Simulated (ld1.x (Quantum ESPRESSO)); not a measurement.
**Samarium: generating and testing a PAW potential**

Do these settings give a usable potential? It is generated, then checked for transferability, scattering, ghosts and hardness.

Program: ld1.x (Quantum ESPRESSO) 7.5. Reference atom: PBE, scalar-relativistic, spherical and spin-unpolarised. All values are calculated.

### Step 1. The design

Typed settings, in words:

| Item | Value |
| --- | --- |
| element | samarium (Sm, Z = 62) |
| type | PAW |
| frozen core | [Kr] 4d10 |
| valence charge | 16 |
| reference configuration | 4f6 5s2 5p6 5d0 6s2 6p0 |
| partial waves | 5s (bound): rcut 2.00, rcutus 2.45 bohr; 6s (bound): rcut 2.00, rcutus 2.45 bohr; 5p (bound): rcut 2.20, rcutus 2.40 bohr; 6p (bound, empty): rcut 2.20, rcutus 2.40 bohr; 5d (bound, empty): rcut 2.30, rcutus 3.05 bohr; 5d channel at 3.55 Ry: rcut 2.30, rcutus 3.05 bohr; 4f (bound): rcut 1.10, rcutus 1.30 bohr; 4f channel at 1.1 Ry: rcut 1.10, rcutus 1.30 bohr |
| local potential | all-electron potential smoothed inside 1.65 bohr (lloc = -1) |
| core correction | not asked for |
| augmentation charge | PSQ, inside the norm-conserving radii |

### Step 2. Generation

Contents of Sm.in:

```
 &input
   title='Sm', zed=62., rel=1, dft='PBE', iswitch=3,
   config='[Xe] 4f6 5d0 6s2 6p0',
   nld=4, rlderiv=3.30, eminld=-5.0, emaxld=5.0, deld=0.02
 /
 &inputp
   pseudotype=3, lpaw=.true., tm=.true., lloc=-1, rcloc=1.65,
   nlcc=.false.,
   which_augfun='PSQ', rmatch_augfun_nc=.true.,
   file_pseudopw='Sm.UPF', file_wfcaegen='ae.wfc', file_wfcncgen='nc.wfc', file_beta='beta', file_chi='chi', file_wfcusgen='us.wfc'
 /
8
5S  1  0   2.00   0.00  2.00  2.45  0.0
6S  2  0   2.00   0.00  2.00  2.45  0.0
5P  2  1   6.00   0.00  2.20  2.40  0.0
6P  3  1   0.00   0.00  2.20  2.40  0.0
5D  3  2   0.00   0.00  2.30  3.05  0.0
5D  3  2   0.00   3.55  2.30  3.05  0.0
4F  4  3   6.00   0.00  1.10  1.30  0.0
4F  4  3   0.00   1.10  1.10  1.30  0.0
 &test
   configts(1)='4f6 5s2 5p6 5d0 6s2 6p0'
 /
```

The run is started by

```sh
ld1.x < Sm.in > Sm.out
```

What the program wrote to Sm.out (without the banner and most projector matrices):

```text
     Program LD1 v.7.5
     --------------------------- All-electron run ----------------------------

     Sm
     scalar relativistic calculation

     atomic number is 62.00
     dft =PBE   lsd =0 sic =0 latt =0  beta=0.20 tr2=1.0E-14
     Exchange-correlation= PBE
                           (   1   4   3   4   0   0   0)
     mesh =1259 r(mesh) =  99.27220 a.u. xmin = -7.00 dx = 0.01250
     1 Ry =  13.60569312 eV, c = 137.03599908

     n l     nl                  e(Ry)          e(Ha)          e(eV)
     1 0     1S 1( 2.00)     -3430.9348     -1715.4674    -46680.2466
     2 0     2S 1( 2.00)      -560.6449      -280.3224     -7627.9623
     2 1     2P 1( 6.00)      -500.0836      -250.0418     -6803.9843
     3 0     3S 1( 2.00)      -122.8350       -61.4175     -1671.2552
     3 1     3P 1( 6.00)      -103.9062       -51.9531     -1413.7157
     4 0     4S 1( 2.00)       -24.4078       -12.2039      -332.0844
     4 1     4P 1( 6.00)       -18.1886        -9.0943      -247.4685
     3 2     3D 1(10.00)       -78.2939       -39.1469     -1065.2424
     5 0     5S 1( 2.00)        -3.1802        -1.5901       -43.2685
     5 1     5P 1( 6.00)        -1.7074        -0.8537       -23.2302
     4 2     4D 1(10.00)        -9.4665        -4.7333      -128.7985
     4 3     4F 1( 6.00)        -0.1815        -0.0908        -2.4700
     5 2     5D 1( 0.00)        -0.1236        -0.0618        -1.6818
     6 0     6S 1( 2.00)        -0.2633        -0.1316        -3.5822
     6 1     6P 1( 0.00)        -0.0888        -0.0444        -1.2080

     final scf error:  7.8E-15 reached in  28 iterations

     Etot =  -20854.432852 Ry,  -10427.216426 Ha, -283739.013644 eV

     Ekin =   22293.799343 Ry,   11146.899671 Ha,  303322.592400 eV
     Encl =  -50769.955657 Ry,  -25384.977828 Ha, -690760.436536 eV
     Eh   =    8092.225354 Ry,    4046.112677 Ha,  110100.334842 eV
     Exc  =    -470.501892 Ry,    -235.250946 Ha,   -6401.504350 eV

     normalization and overlap integrals

     s(1S/1S) =  1.000000  <r> =   0.0227  <r2> =    0.0007  r(max) =   0.0144
     s(2S/2S) =  1.000000  <r> =   0.0970  <r2> =    0.0111  r(max) =   0.0819
     s(2P/2P) =  1.000000  <r> =   0.0855  <r2> =    0.0089  r(max) =   0.0662
     s(3S/3S) =  1.000000  <r> =   0.2549  <r2> =    0.0742  r(max) =   0.2341
     s(3P/3P) =  1.000000  <r> =   0.2533  <r2> =    0.0743  r(max) =   0.2283
     s(4S/4S) =  1.000000  <r> =   0.5791  <r2> =    0.3785  r(max) =   0.5408
     s(4P/4P) =  1.000000  <r> =   0.6132  <r2> =    0.4276  r(max) =   0.5615
     s(3D/3D) =  1.000000  <r> =   0.2310  <r2> =    0.0627  r(max) =   0.1869
     s(5S/5S) =  1.000000  <r> =   1.4099  <r2> =    2.2375  r(max) =   1.2654
     s(5P/5P) =  1.000000  <r> =   1.6611  <r2> =    3.1415  r(max) =   1.4339
     s(4D/4D) =  1.000000  <r> =   0.6707  <r2> =    0.5221  r(max) =   0.5903
     s(4F/4F) =  1.000000  <r> =   1.0194  <r2> =    1.4728  r(max) =   0.6129
     s(5D/5D) =  1.000000  <r> =   3.3473  <r2> =   14.1568  r(max) =   2.1660
     s(6S/6S) =  1.000000  <r> =   4.3206  <r2> =   21.2266  r(max) =   3.6615
     s(6P/6P) =  1.000000  <r> =   6.0658  <r2> =   42.3694  r(max) =   4.9425

     ------------------------ End of All-electron run ------------------------

     --------------------- Generating PAW atomic setup --------------------

      Generating local potential from pseudized AE potential:
      Matching radius rcloc =   1.6500

      Local pseudo, rcloc= 1.645 Estimated cut-off energy=     9.21 Ry

      Computing core charge for PAW:

       r > 0.90 : true rho core
       r < 0.90 : rho core = a sin(br)/r    a=  30.85  b=   2.95

      Integrated core pseudo-charge :  12.37
      Wfc-us  5S rcutus= 2.454  Estimated cut-off energy=     9.34 Ry
      Wfc-us  6S rcutus= 2.454  Estimated cut-off energy=    18.98 Ry
      Wfc-us  5P rcutus= 2.394  Estimated cut-off energy=    14.65 Ry
      Wfc-us  6P rcutus= 2.394  Estimated cut-off energy=    26.02 Ry
      Wfc-us  5D rcutus= 3.074  Estimated cut-off energy=    12.01 Ry
      Wfc-us  5D rcutus= 3.074  Estimated cut-off energy=    13.14 Ry
      Wfc-us  4F rcutus= 1.314  Estimated cut-off energy=    91.34 Ry
      Wfc-us  4F rcutus= 1.314  Estimated cut-off energy=   111.94 Ry

     Required augmentation: PSQ   radius:    3.050000

     Q pseudized with Bessel functions
     Expected ecutrho=     508.3371 due to l1=  2   l2=  3

     Estimated PAW energy = -603.836886 Ryd

     The PAW screened D coefficients
     7.05903     4.79657     0.00000     0.00000     0.00000     0.00000
     0.00000     0.00000
     4.79657     2.79510     0.00000     0.00000     0.00000     0.00000
     0.00000     0.00000
     0.00000     0.00000     1.68858     0.75702     0.00000     0.00000
     0.00000     0.00000
     0.00000     0.00000     0.75702     0.26057     0.00000     0.00000
     0.00000     0.00000
     0.00000     0.00000     0.00000     0.00000     0.06978     0.08089
     0.00000     0.00000
     0.00000     0.00000     0.00000     0.00000     0.08089     0.49296
     0.00000     0.00000
     0.00000     0.00000     0.00000     0.00000     0.00000     0.00000
    -3.01498    -1.61381
     0.00000     0.00000     0.00000     0.00000     0.00000     0.00000
    -1.61381    -0.85180

     The PAW descreened D coefficients (US)
     2.52058     0.68902     0.00000     0.00000     0.00000     0.00000
     0.00000     0.00000
     0.68902    -0.57396     0.00000     0.00000     0.00000     0.00000
     0.00000     0.00000
     0.00000     0.00000     1.59336    -0.44333     0.00000     0.00000
     0.00000     0.00000
     0.00000     0.00000    -0.44333    -0.25386     0.00000     0.00000
     0.00000     0.00000
     0.00000     0.00000     0.00000     0.00000     0.12170     0.76323
     0.00000     0.00000
     0.00000     0.00000     0.00000     0.00000     0.76323     2.08418
     0.00000     0.00000
     0.00000     0.00000     0.00000     0.00000     0.00000     0.00000
     5.12894     3.69414
     0.00000     0.00000     0.00000     0.00000     0.00000     0.00000
     3.69414     2.58776

     ------------------- End of pseudopotential generation -------------------

     [... the all-electron block is printed once more ...]


     Computing logarithmic derivative in   3.29246
     Computing logarithmic derivative in   3.29246
     Computing the partial wave expansion
     R is outside the sphere for l=    0 j= 0.00
     R is outside the sphere for l=    0 j= 0.00
     R is outside the sphere for l=    1 j= 0.00
     R is outside the sphere for l=    1 j= 0.00
     R is outside the sphere for l=    2 j= 0.00
     R is outside the sphere for l=    2 j= 0.00
     R is outside the sphere for l=    3 j= 0.00
     R is outside the sphere for l=    3 j= 0.00

     ---------------------- Testing the pseudopotential ----------------------

     Sm
     scalar relativistic calculation

     atomic number is 62.00   valence charge is 16.00
     dft = SLA  PW   PBX  PBC   lsd =0 sic =0 latt =0  beta=0.20 tr2=1.0E-14
     mesh =1259 r(mesh) =  99.27220 xmin = -7.00 dx = 0.01250

     n l     nl             e AE (Ry)        e PS (Ry)    De AE-PS (Ry)
     4 3     4F   1( 6.00)       -0.18154       -0.18163        0.00009
     1 0     5S   1( 2.00)       -3.18018       -3.18024        0.00006
     2 1     5P   1( 6.00)       -1.70739       -1.70744        0.00005
     3 2     5D   1( 0.00)       -0.12361       -0.12365        0.00003
     2 0     6S   1( 2.00)       -0.26329       -0.26331        0.00003
     3 1     6P   1( 0.00)       -0.08879       -0.08881        0.00002

     eps = 4.5E-15  iter = 11

     Etot =  -20854.432852 Ry,  -10427.216426 Ha, -283739.013644 eV
     Etotps =  -603.836888 Ry,    -301.918444 Ha,   -8215.619397 eV

     Ekin =     315.305453 Ry,     157.652727 Ha,    4289.949239 eV
     Encl =    -597.404745 Ry,    -298.702372 Ha,   -8128.105624 eV
     Ehrt =     148.764182 Ry,      74.382091 Ha,    2024.039805 eV
     Ecxc =    -470.501779 Ry,    -235.250889 Ha,   -6401.502816 eV

     ---------------------- End of pseudopotential test ----------------------
```

It took 2.5 s on 1 thread of Neoverse-V2, shared host. This counts the later configuration tests of the new file too.

Partial waves on a coarse radial grid (AE all-electron, PS pseudo):

```tsv
r (bohr)	6s AE	6s PS
0.152	0.0799	0.1863
0.305	-0.0280	0.3538
0.458	-0.1510	0.4841
0.610	-0.0594	0.5649
0.762	0.0918	0.5922
0.915	0.2021	0.5679
1.068	0.2455	0.4994
1.220	0.2315	0.3997
1.372	0.1778	0.2822
1.525	0.1006	0.1587
1.678	0.0130	0.0404
1.830	-0.0753	-0.0655
1.982	-0.1593	-0.1576
2.135	-0.2361	-0.2365
2.288	-0.3037	-0.3039
2.440	-0.3612	-0.3612
2.592	-0.4093	-0.4093
2.745	-0.4488	-0.4488
2.898	-0.4801	-0.4801
3.050	-0.5040	-0.5040
3.202	-0.5215	-0.5215
3.355	-0.5335	-0.5335
3.508	-0.5404	-0.5404
3.660	-0.5429	-0.5429
3.812	-0.5414	-0.5414
3.965	-0.5366	-0.5366
```

(Continued in part 2 of 2.)
